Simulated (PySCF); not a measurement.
# MnF₄ (-2): ligand-field states, part 2 of 3

PySCF 2.14.0. Atoms count from 0. Earlier steps stand in the parts before.

## (5) Ligand-field states: state-averaged CASSCF (angle to the S4 axis at 60°) in water

Job settings and geometry (Å):

```
{"job": {"kind": "lf", "basis": {"metal": "x2c-TZVPall", "ligand": "x2c-SVPall"}, "nevpt": true, "solvent": "water", "reuse": true}, "charge": -2, "metal": "Mn", "open_shell": "d5"}
Mn     0.000000     0.000000     0.000000
F      1.230869     1.230869     1.005000
F     -1.230869    -1.230869     1.005000
F     -1.230869     1.230869    -1.005000
F      1.230869    -1.230869    -1.005000
```

With the program's defaults for keys left out, this is: state-averaged CASSCF of the metal d shell, SC-NEVPT2 on the averaged canonical orbitals, state-interaction spin-orbit coupling.

Output:

```text
basis functions 104, electrons 63, active (5e, 5o)
start from the orbitals of the previous structure
stage 1: DIIS on the effective Fock matrix, level shift 0.30
cycle   1  E = -1554.6131497514  dE = -1.555e+03  max|g| = 1.461e+00
cycle   2  E = -1555.2814911306  dE = -6.683e-01  max|g| = 2.524e-01
cycle   3  E = -1555.3439443194  dE = -6.245e-02  max|g| = 8.558e-02
cycle   4  E = -1555.3537186304  dE = -9.774e-03  max|g| = 4.672e-02
cycle   5  E = -1555.3572456936  dE = -3.527e-03  max|g| = 2.404e-02
cycle   6  E = -1555.3578468924  dE = -6.012e-04  max|g| = 1.292e-02
cycle   7  E = -1555.3580745486  dE = -2.277e-04  max|g| = 7.176e-03
cycle   8  E = -1555.3581426171  dE = -6.807e-05  max|g| = 4.196e-03
cycle   9  E = -1555.3581575788  dE = -1.496e-05  max|g| = 2.238e-03
cycle  10  E = -1555.3581615712  dE = -3.992e-06  max|g| = 1.248e-03
cycle  11  E = -1555.3581627496  dE = -1.178e-06  max|g| = 7.110e-04
cycle  12  E = -1555.3581630372  dE = -2.876e-07  max|g| = 4.044e-04
cycle  13  E = -1555.3581631264  dE = -8.920e-08  max|g| = 2.239e-04
cycle  14  E = -1555.3581631559  dE = -2.947e-08  max|g| = 1.268e-04
cycle  15  E = -1555.3581631656  dE = -9.746e-09  max|g| = 6.916e-05
cycle  16  E = -1555.3581631678  dE = -2.157e-09  max|g| = 3.826e-05
cycle  17  E = -1555.3581631684  dE = -6.266e-10  max|g| = 2.059e-05
cycle  18  E = -1555.3581631687  dE = -2.813e-10  max|g| = 1.064e-05
cycle  19  E = -1555.3581631687  dE = -4.684e-11  max|g| = 5.655e-06
converged average energy = -1555.3581631687

 mult deg   label        CASSCF/cm-1   NEVPT2/cm-1
   6   1   6A1                 0.0           0.0
   4   1   4A2             27946.3       24295.1
   4   2   4E              29157.4       25813.0
   4   1   4B2             29443.5       26317.5
   4   2   4E              29957.1       27124.0
   4   1   4A1             30345.4       27718.3
   4   1   4B1             30495.4       27788.3
   4   1   4A1             30552.2       27896.9
   4   2   4E              35611.9       31424.8
   4   1   4B2             36446.9       31528.5
   4   1   4B1             37936.9       33324.5
   4   1   4A1             37962.9       33490.2
   4   2   4E              38172.1       33840.8
   4   1   4A2             37580.4       34018.5
   2   2   2E              40597.0       36099.2
   2   1   2B1             41620.2       37694.4
   2   1   2A2             41475.7       37696.9
   2   1   2B2             41759.5       37910.9
   2   1   2B2             42341.3       38731.1
   2   2   2E              42562.1       39201.6
   2   1   2A1             42744.9       39301.5
   2   2   2E              42806.4       39489.2
   2   1   2B1             43250.6       40167.9
   2   1   2A1             43317.5       40361.6
   2   2   2E              46414.3       40597.7
   2   1   2B2             47155.7       41383.8
   2   1   2A1             48008.0       41875.5
   2   1   2B1             48571.5       42720.1
   2   1   2A2             49079.0       43090.4
   2   2   2E              49864.4       44082.0
   2   1   2B2             50711.6       44958.7
   4   1   4A2             51259.3       45224.0
   4   1   4B1             51293.9       45272.5
   4   2   4E              51368.6       45405.9
   2   2   2E              51286.1       45534.1
   4   2   4E              51527.7       45570.2
   2   1   2B1             51307.8       45769.9
   2   1   2A2             52375.0       46914.2
   2   1   2A1             53085.1       47308.2
   4   1   4B2             53238.6       47847.7
   2   2   2E              53252.0       47996.6
   2   1   2A1             54536.1       48484.2
   2   2   2E              53652.6       48613.9
   2   1   2B1             53937.3       48675.3
   2   1   2B1             54881.3       48856.3
   2   1   2A2             54129.7       49074.5
   2   2   2E              54847.2       49340.3
   2   2   2E              55548.0       49971.1
   2   1   2B2             55495.2       50690.1
   2   1   2B2             58215.2       50926.1
   2   1   2B2             56465.6       51219.9
   2   1   2A2             56824.0       51416.1
   2   1   2A1             57157.1       51885.9
   2   2   2E              57527.7       52272.7
   2   2   2E              59259.2       52791.4
   2   2   2E              59961.3       53264.9
   2   1   2A2             60314.5       53553.2
   2   1   2B1             60029.9       53571.5
   2   1   2A1             64698.6       55997.9
   2   1   2B1             72557.4       63208.1

spin-orbit levels / cm-1
      0.00  x2  6A1 1.00
      0.04  x2  6A1 1.00
      0.12  x2  6A1 1.00
  24285.37  x2  4A2 1.00
  24293.70  x2  4A2 1.00
  25780.86  x2  4E 1.00
  25791.53  x2  4E 0.99
  25811.11  x2  4E 0.99
  25836.78  x2  4E 0.99
  26314.42  x2  4B2 0.99
  26316.19  x2  4B2 0.99
  27109.53  x2  4E 1.00
  27120.26  x2  4E 1.00
  27127.40  x2  4E 0.99
  27134.75  x2  4E 1.00
  27716.33  x2  4A1 0.99
  27718.05  x2  4A1 0.99
  27786.17  x2  4B1 0.99
  27789.74  x2  4B1 0.99
  27893.13  x2  4A1 1.00
  27896.67  x2  4A1 1.00
  31155.72  x2  4E 0.99
  31178.70  x2  4E 0.71 4B2 0.27
  31213.37  x2  4E 0.50 4B2 0.49
  31549.65  x2  4E 0.90 4B2 0.07
  31665.01  x2  4B2 0.72 4E 0.27
  31886.37  x2  4E 0.56 4B2 0.43
  33245.31  x2  4B1 0.72 4E 0.24
  33306.12  x2  4B1 0.92 4E 0.06
  33368.33  x2  4A1 0.83 4A2 0.15
```

It took 4.3 s on 1 thread of Arm Neoverse V2, shared host; peak memory 0.27 GiB.

Key values:

| quantity | value |
| --- | --- |
| spin-orbit constant ζ | 305 cm⁻¹ |

Powder susceptibility:

| T (K) | χT (cm³ K/mol) | μ(eff) |
| --- | --- | --- |
| 2 | 4.386 | 5.92 |
| 20 | 4.386 | 5.92 |
| 100 | 4.386 | 5.92 |
| 300 | 4.386 | 5.92 |

## (6) Ligand-field states: state-averaged CASSCF (angle to the S4 axis at 65°) in water

Job settings and geometry (Å):

```
{"job": {"kind": "lf", "basis": {"metal": "x2c-TZVPall", "ligand": "x2c-SVPall"}, "nevpt": true, "solvent": "water", "reuse": true}, "charge": -2, "metal": "Mn", "open_shell": "d5"}
Mn     0.000000     0.000000     0.000000
F      1.288121     1.288121     0.849463
F     -1.288121    -1.288121     0.849463
F     -1.288121     1.288121    -0.849463
F      1.288121    -1.288121    -0.849463
```

With the program's defaults for keys left out, this is: state-averaged CASSCF of the metal d shell, SC-NEVPT2 on the averaged canonical orbitals, state-interaction spin-orbit coupling.

Output:

```text
basis functions 104, electrons 63, active (5e, 5o)
start from the orbitals of the previous structure
stage 1: DIIS on the effective Fock matrix, level shift 0.30
cycle   1  E = -1555.1554316976  dE = -1.555e+03  max|g| = 6.731e-01
cycle   2  E = -1555.3357724519  dE = -1.803e-01  max|g| = 1.190e-01
cycle   3  E = -1555.3518496624  dE = -1.608e-02  max|g| = 3.868e-02
cycle   4  E = -1555.3542283454  dE = -2.379e-03  max|g| = 2.072e-02
cycle   5  E = -1555.3551371338  dE = -9.088e-04  max|g| = 1.117e-02
cycle   6  E = -1555.3552892294  dE = -1.521e-04  max|g| = 5.448e-03
cycle   7  E = -1555.3553413757  dE = -5.215e-05  max|g| = 2.988e-03
cycle   8  E = -1555.3553545225  dE = -1.315e-05  max|g| = 1.674e-03
cycle   9  E = -1555.3553585343  dE = -4.012e-06  max|g| = 9.361e-04
cycle  10  E = -1555.3553594173  dE = -8.830e-07  max|g| = 5.500e-04
cycle  11  E = -1555.3553597773  dE = -3.600e-07  max|g| = 3.242e-04
cycle  12  E = -1555.3553598694  dE = -9.215e-08  max|g| = 1.826e-04
cycle  13  E = -1555.3553599051  dE = -3.568e-08  max|g| = 1.052e-04
cycle  14  E = -1555.3553599176  dE = -1.247e-08  max|g| = 5.683e-05
cycle  15  E = -1555.3553599210  dE = -3.470e-09  max|g| = 3.269e-05
cycle  16  E = -1555.3553599223  dE = -1.228e-09  max|g| = 2.617e-05
cycle  17  E = -1555.3553599228  dE = -5.225e-10  max|g| = 1.586e-05
cycle  18  E = -1555.3553599230  dE = -2.067e-10  max|g| = 1.048e-05
cycle  19  E = -1555.3553599231  dE = -7.640e-11  max|g| = 6.848e-06
converged average energy = -1555.3553599231

 mult deg   label        CASSCF/cm-1   NEVPT2/cm-1
   6   1   6A1                 0.0           0.0
   4   1   4A2             26943.2       23028.6
   4   1   4B2             28403.8       24632.4
   4   2   4E              28947.6       25515.5
   4   2   4E              29566.9       26406.2
   4   2   4E              30295.8       27564.9
   4   1   4A1             30515.4       27911.0
   4   2   4E              34456.5       30265.6
   4   1   4B2             35652.3       30702.7
   4   1   4B1             37627.9       32876.9
   4   1   4A1             37854.2       33424.1
   4   2   4E              38970.3       34732.5
   2   2   2E              39909.2       35075.4
   4   1   4A2             38471.2       35145.3
   2   1   2A2             40472.8       36338.6
   2   1   2B1             40811.8       36490.7
   2   1   2B2             41539.4       37604.4
   2   1   2A1             41966.4       37978.3
   2   1   2B2             42166.5       38416.4
   2   2   2E              42277.7       38709.5
   2   2   2E              45467.2       39332.5
   2   2   2E              42685.0       39358.6
   2   1   2B1             42945.6       39731.3
   2   1   2A1             43188.2       40187.5
   2   1   2A2             47584.5       41124.4
   2   1   2A1             47355.1       41333.4
   2   1   2B2             47410.7       41580.6
   2   1   2B1             47433.9       41745.0
   2   2   2E              49019.0       43038.4
   2   1   2B2             49983.8       44097.5
   2   2   2E              50697.3       44689.9
   4   2   4E              51153.5       45119.5
   4   1   4A2             51425.7       45470.0
   4   1   4B1             51526.7       45644.1
   2   1   2A2             51642.2       46038.7
   2   1   2B1             51840.2       46195.8
   2   1   2A1             52427.6       46404.2
   2   2   2E              52191.7       46895.4
   4   2   4E              52616.5       47019.5
   2   1   2A1             53772.5       47450.9
   2   1   2B1             53688.1       48149.1
   2   2   2E              53708.1       48438.6
   2   1   2B2             53887.6       49017.6
   2   1   2B1             55120.0       49139.8
   2   2   2E              54914.9       49226.9
   2   1   2A2             54514.7       49501.4
   4   1   4B2             54992.3       50128.0
   2   2   2E              55559.0       50275.2
   2   1   2B2             57908.4       51294.2
   2   1   2B2             57519.7       51599.6
   2   1   2A2             57725.7       52472.5
   2   1   2A1             58206.0       52986.2
   2   2   2E              59583.4       53234.5
   2   2   2E              58534.4       53455.2
   2   2   2E              60898.2       54614.4
   2   1   2A2             61168.8       54640.7
   2   1   2B1             60729.3       54660.1
   2   1   2A1             63503.6       54797.3
   2   1   2B1             72522.1       63101.2
   2   2   2E              73318.2       64514.9

spin-orbit levels / cm-1
      0.00  x2  6A1 1.00
      0.13  x2  6A1 1.00
      0.38  x2  6A1 1.00
  23019.00  x2  4A2 1.00
  23026.72  x2  4A2 1.00
  24614.45  x2  4B2 0.98
  24618.37  x2  4B2 0.99
  25509.87  x2  4E 1.00
  25512.40  x2  4E 0.99
  25520.88  x2  4E 0.99
  25521.53  x2  4E 0.98
  26352.03  x2  4E 1.00
  26380.41  x2  4E 1.00
  26415.69  x2  4E 1.00
  26460.27  x2  4E 1.00
  27557.32  x2  4E 1.00
  27560.34  x2  4E 1.00
  27567.77  x2  4E 1.00
  27570.14  x2  4E 1.00
  27905.92  x2  4A1 1.00
  27912.29  x2  4A1 1.00
  29996.13  x2  4E 1.00
  30106.45  x2  4E 0.91 4B2 0.08
  30227.70  x2  4E 0.79 4B2 0.20
  30447.19  x2  4E 0.90 4B2 0.09
  30764.33  x2  4B2 0.91 4E 0.08
  30877.60  x2  4B2 0.70 4E 0.29
  32871.51  x2  4B1 0.96
  32882.18  x2  4B1 0.99
  33376.13  x2  4A1 0.97
```

It took 4.3 s on 1 thread of Arm Neoverse V2, shared host; peak memory 0.27 GiB.

In short:

| quantity | value |
| --- | --- |
| spin-orbit constant ζ | 306 cm⁻¹ |

Powder susceptibility:

| T (K) | χT (cm³ K/mol) | μ(eff) |
| --- | --- | --- |
| 2 | 4.383 | 5.92 |
| 20 | 4.386 | 5.92 |
| 100 | 4.386 | 5.92 |
| 300 | 4.386 | 5.92 |

## (7) Ligand-field states: state-averaged CASSCF (angle to the S4 axis at 72°) in water

Job settings and geometry (Å):

```
{"job": {"kind": "lf", "basis": {"metal": "x2c-TZVPall", "ligand": "x2c-SVPall"}, "nevpt": true, "solvent": "water", "reuse": true}, "charge": -2, "metal": "Mn", "open_shell": "d5"}
Mn     0.000000     0.000000     0.000000
F      1.351722     1.351722     0.621124
F     -1.351722    -1.351722     0.621124
F     -1.351722     1.351722    -0.621124
F      1.351722    -1.351722    -0.621124
```

With the program's defaults for keys left out, this is: state-averaged CASSCF of the metal d shell, SC-NEVPT2 on the averaged canonical orbitals, state-interaction spin-orbit coupling.

Output:

```text
basis functions 104, electrons 63, active (5e, 5o)
start from the orbitals of the previous structure
stage 1: DIIS on the effective Fock matrix, level shift 0.30
cycle   1  E = -1554.9614072604  dE = -1.555e+03  max|g| = 1.065e+00
cycle   2  E = -1555.3116754856  dE = -3.503e-01  max|g| = 1.872e-01
cycle   3  E = -1555.3425692380  dE = -3.089e-02  max|g| = 5.767e-02
cycle   4  E = -1555.3470210161  dE = -4.452e-03  max|g| = 2.783e-02
cycle   5  E = -1555.3488894753  dE = -1.868e-03  max|g| = 1.610e-02
cycle   6  E = -1555.3491992931  dE = -3.098e-04  max|g| = 8.067e-03
cycle   7  E = -1555.3493091603  dE = -1.099e-04  max|g| = 4.358e-03
cycle   8  E = -1555.3493389153  dE = -2.976e-05  max|g| = 2.459e-03
cycle   9  E = -1555.3493478960  dE = -8.981e-06  max|g| = 1.401e-03
cycle  10  E = -1555.3493500509  dE = -2.155e-06  max|g| = 7.553e-04
cycle  11  E = -1555.3493508967  dE = -8.459e-07  max|g| = 4.283e-04
cycle  12  E = -1555.3493511013  dE = -2.046e-07  max|g| = 2.389e-04
cycle  13  E = -1555.3493511769  dE = -7.557e-08  max|g| = 1.506e-04
cycle  14  E = -1555.3493512028  dE = -2.596e-08  max|g| = 7.637e-05
cycle  15  E = -1555.3493512109  dE = -8.115e-09  max|g| = 6.138e-05
cycle  16  E = -1555.3493512139  dE = -2.999e-09  max|g| = 3.744e-05
cycle  17  E = -1555.3493512152  dE = -1.298e-09  max|g| = 1.876e-05
cycle  18  E = -1555.3493512158  dE = -5.398e-10  max|g| = 1.237e-05
cycle  19  E = -1555.3493512160  dE = -2.074e-10  max|g| = 9.261e-06
converged average energy = -1555.3493512160

 mult deg   label        CASSCF/cm-1   NEVPT2/cm-1
   6   1   6A1                 0.0           0.0
   4   1   4A2             25464.9       21152.7
   4   1   4B2             26365.1       21305.5
   4   2   4E              26956.1       22726.5
   4   2   4E              29695.7       26411.2
   4   1   4B1             29871.0       26851.7
   4   1   4A1             30165.6       27415.2
   4   1   4A1             30477.1       27954.7
   4   2   4E              33128.6       29008.5
   4   1   4B2             34903.0       30181.8
   4   1   4B1             37036.6       32078.0
   4   1   4A1             37678.3       33290.9
   2   2   2E              38797.4       33507.5
   2   1   2A2             38892.3       34190.6
   2   1   2B1             39382.4       34473.9
   2   1   2A1             40406.0       35359.8
   4   2   4E              39671.7       35465.0
   2   1   2B2             40345.2       35800.5
   2   2   2E              40651.8       36076.3
   4   1   4A2             39732.7       36676.4
   2   1   2B1             41589.0       37558.0
   2   2   2E              43966.2       37560.9
   2   1   2A2             45183.9       37956.5
   2   1   2B2             42036.4       38010.4
   2   2   2E              42462.6       38806.2
   2   1   2A1             42825.4       39636.8
   2   1   2B1             45576.0       40190.1
   2   1   2A1             46502.8       40693.2
   2   1   2B2             47132.6       41002.8
   2   2   2E              47418.5       41215.0
   2   2   2E              48949.6       42843.4
   2   1   2B2             49336.6       43603.5
   2   1   2A2             50496.3       44549.1
   2   1   2A1             51886.0       45000.9
   2   1   2A1             51538.4       45065.0
   2   2   2E              50846.6       45084.8
   2   1   2B1             51252.5       45203.1
   4   2   4E              51256.1       45237.0
   4   1   4A2             51772.6       45994.4
   4   1   4B1             52057.0       46469.6
   2   1   2B2             51971.4       47103.8
   2   2   2E              53545.1       47833.1
   2   1   2B1             53908.8       48175.2
   2   1   2B2             57469.7       49899.2
   2   2   2E              55447.6       50053.9
   4   2   4E              55015.4       50119.1
   2   1   2A2             55329.1       50452.6
   2   2   2E              55847.2       50709.2
   2   1   2B1             56606.7       50798.6
   2   1   2A1             59227.9       53549.6
   4   1   4B2             57747.6       53640.4
   2   1   2A2             58897.6       53853.6
   2   1   2A1             62083.7       53950.1
   2   2   2E              60265.3       54159.5
   2   1   2B2             59242.2       54253.3
   2   2   2E              59799.7       54671.8
   2   1   2A2             62380.8       56139.7
   2   1   2B1             62219.5       56735.9
   2   2   2E              62659.0       56962.8
   2   1   2B1             72540.2       63141.2

spin-orbit levels / cm-1
      0.00  x2  6A1 1.00
      0.26  x2  6A1 1.00
      0.77  x2  6A1 1.00
  21141.82  x2  4A2 0.99
  21145.48  x2  4A2 0.99
  21283.69  x2  4B2 0.98
  21290.50  x2  4B2 0.98
  22688.12  x2  4E 1.00
  22731.85  x2  4E 0.99
  22753.77  x2  4E 0.99
  22762.27  x2  4E 0.99
  26352.22  x2  4E 1.00
  26380.25  x2  4E 1.00
  26419.60  x2  4E 1.00
  26470.97  x2  4E 1.00
  26846.82  x2  4B1 1.00
  26853.37  x2  4B1 1.00
  27407.58  x2  4A1 1.00
  27417.77  x2  4A1 1.00
  27949.18  x2  4A1 1.00
  27957.98  x2  4A1 1.00
  28771.77  x2  4E 1.00
  28902.14  x2  4E 0.98
  29050.03  x2  4E 0.97
  29222.51  x2  4E 0.97
  30202.53  x2  4B2 0.99
  30217.74  x2  4B2 0.96 4E 0.03
  32086.99  x2  4B1 0.98
  32091.02  x2  4B1 0.99
  33257.33  x2  4A1 0.97
```

Wall time 4.3 s (1 thread of Arm Neoverse V2, shared host); peak memory 0.27 GiB.

In short:

| quantity | value |
| --- | --- |
| spin-orbit constant ζ | 306 cm⁻¹ |

Powder susceptibility:

| T (K) | χT (cm³ K/mol) | μ(eff) |
| --- | --- | --- |
| 2 | 4.373 | 5.91 |
| 20 | 4.386 | 5.92 |
| 100 | 4.386 | 5.92 |
| 300 | 4.386 | 5.92 |

(Part 2 of 3 ends here.)
